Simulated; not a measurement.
# Be3Co: magnetic states

This session on Be3Co sets out to relax the cell, then find which magnetic order is lowest.

Program: an electronic-structure code. Level of theory: DFT PBE, scalar-relativistic, plane waves, PAW for the base; runs at other levels say so in their headings and inputs. These are calculated values, not measurements.

## Step 1: The starting structure

The structure is cubic, space group Fm-3m (No. 225). The conventional cell has a = 5.196 Å, b = 5.196 Å, c = 5.196 Å, α = 90.00°, β = 90.00°, γ = 90.00°. Be (site symmetry -43m) is surrounded by 4 Be at 2.25 Å and 4 Co at 2.25 Å. Be (site symmetry m-3m) is surrounded by 8 Be at 2.25 Å. Around Co (site symmetry m-3m) lie 8 Be at 2.25 Å.

As a file:

```
Be Co
1.0
     0.00000    2.59812    2.59812
     2.59812    0.00000    2.59812
     2.59812    2.59812    0.00000
Be Co
3 1
Cartesian
  1.2991 1.2991 1.2991
  3.8972 3.8972 3.8972
  2.5981 2.5981 2.5981
  0.0000 0.0000 0.0000
```

The structure is invented: a known structure type filled with these elements, not a reported compound.

## Step 2: Quick check of gap, pressure and forces

File input.yaml:

```yaml
crystal:
  lattice:
    - [0.0, 2.5981199871, 2.5981199871]
    - [2.5981199871, 0.0, 2.5981199871]
    - [2.5981199871, 2.5981199871, 0.0]
  atoms:
    - { symbol: Be, position: [0.25, 0.25, 0.25] }
    - { symbol: Be, position: [0.75, 0.75, 0.75] }
    - { symbol: Be, position: [0.5, 0.5, 0.5] }
    - { symbol: Co, position: [0.0, 0.0, 0.0], spin: 2.0 }
basis:
  ecutwfc: 420
kpoints:
  mp_grid: { grid: [6, 6, 6] }
hamiltonian:
  xc: pbe
scf:
  occupations: { method: gaussian, width: 0.1 }
  lower_state_search: "off"
output:
  forces: true
  stress: true
  eigenvalues: true
  populations: true
magnetization:
  spin_polarized: true
```

Run with:

```sh
$ dft run input.yaml --threads 1 --pin off --max-ram 2560MiB --backend cpu --events-out ev --progress --plain --runs-dir out
```

The program printed (excerpt; [...] marks lines left out):

```text
Warning: RAYON_NUM_THREADS=1 ignored (pool sized by the plan → 1); use --threads N
[...]
Pseudopotentials: kind: paw
Pseudopotential: Be, paw, valence charge 2, recommended cutoff 420 eV (normal), Be.paw
Pseudopotential: Co, paw, valence charge 17, recommended cutoff 420 eV (normal), Co.paw
Functional definition: PBE
[...]
Crystal: 4 atoms, lattice volume = 35.076 Å³
Basis set: ecut = 420 eV, 701 PW (Γ), exchange–correlation on 50×50×50 points (8 copies of the dense FFT grid, shifted against one another)
Bands: 17, of which v1, the nominal top of the filled ones, is band 12 counted from 1 (11 counted from 0)
Symmetry: 48 space group operations
Space group: Fm-3m (ITA 225), of the structure as read, at distance tolerance 3.3e-5 Å
Magnetic group: BNS 225.116 (UNI 1618), of the structure as read, at distance tolerance 3.3e-5 Å
k-points: 16 of 216
[...]
WARN: the starting moments were not kept: the SCF closed with an absolute magnetisation of 1.8e-6 μB, where they sum to 2 μB in size (1 site). That is at most 0.1 of that sum. Measured as dr2_m measures the in/out step, that magnetisation stands 1.5e-12 eV from none, at or under the [...]
--- Forces (eV/Å), atoms counted from 1 ---
  atom   1  Be    -0.00000000    -0.00000000    -0.00000000
  atom   2  Be     0.00000000    -0.00000000     0.00000000
  atom   3  Be     0.00000000    -0.00000000    -0.00000000
  atom   4  Co    -0.00000000     0.00000000    -0.00000000
[...]
--- Stress (GPa, compression-positive) ---
       -7.821468      -0.000000       0.000000
        0.000000      -7.821468       0.000000
        0.000000      -0.000000      -7.821468
  P = ⅓ Tr σ = -7.8215 GPa (-78.215 kbar)
--- Band table (eV; the first three rows and the last of 32) ---
  k-point 0 ↑: bands = ["-83.6335", "-46.9450", "-46.9450", "-46.9450", "0.6813", "8.0660", "8.0660", "8.0660", "9.5338", "9.5338", "13.7130", "13.7130", "13.7130", "15.9173", "15.9173", "15.9173", "18.0990"]
[...]
--- Löwdin populations: 4 sites ---
  site symbol       q [e]    m [muB]
     0     Be      1.1338    -0.0000
     1     Be      1.1338    -0.0000
     2     Be      1.1068     0.0000
     3     Co     17.5971     0.0000
  spilling = 0.088192 (of n_electrons = 23.000000)
```

Run time: 8.4 s. Hardware: 1 thread of Intel Xeon at 2.50GHz (Skylake/Cascade Lake), shared host; peak memory 0.3 GiB.

By site:

| atom | Löwdin electrons |
| --- | --- |
| Be1 | 1.13 |
| Be2 | 1.13 |
| Be3 | 1.11 |
| Co4 | 17.60 |

The Löwdin counts miss 2.03 of the 23 electrons, which the atomic orbitals do not span, so they are no charges.

The probe gives pressure -7.8 GPa, largest force 0.00 eV/Å, gap on this mesh none (metal). By this gap the next run takes a mesh of 14×14×14.

(Continued in part 2 of 3.)
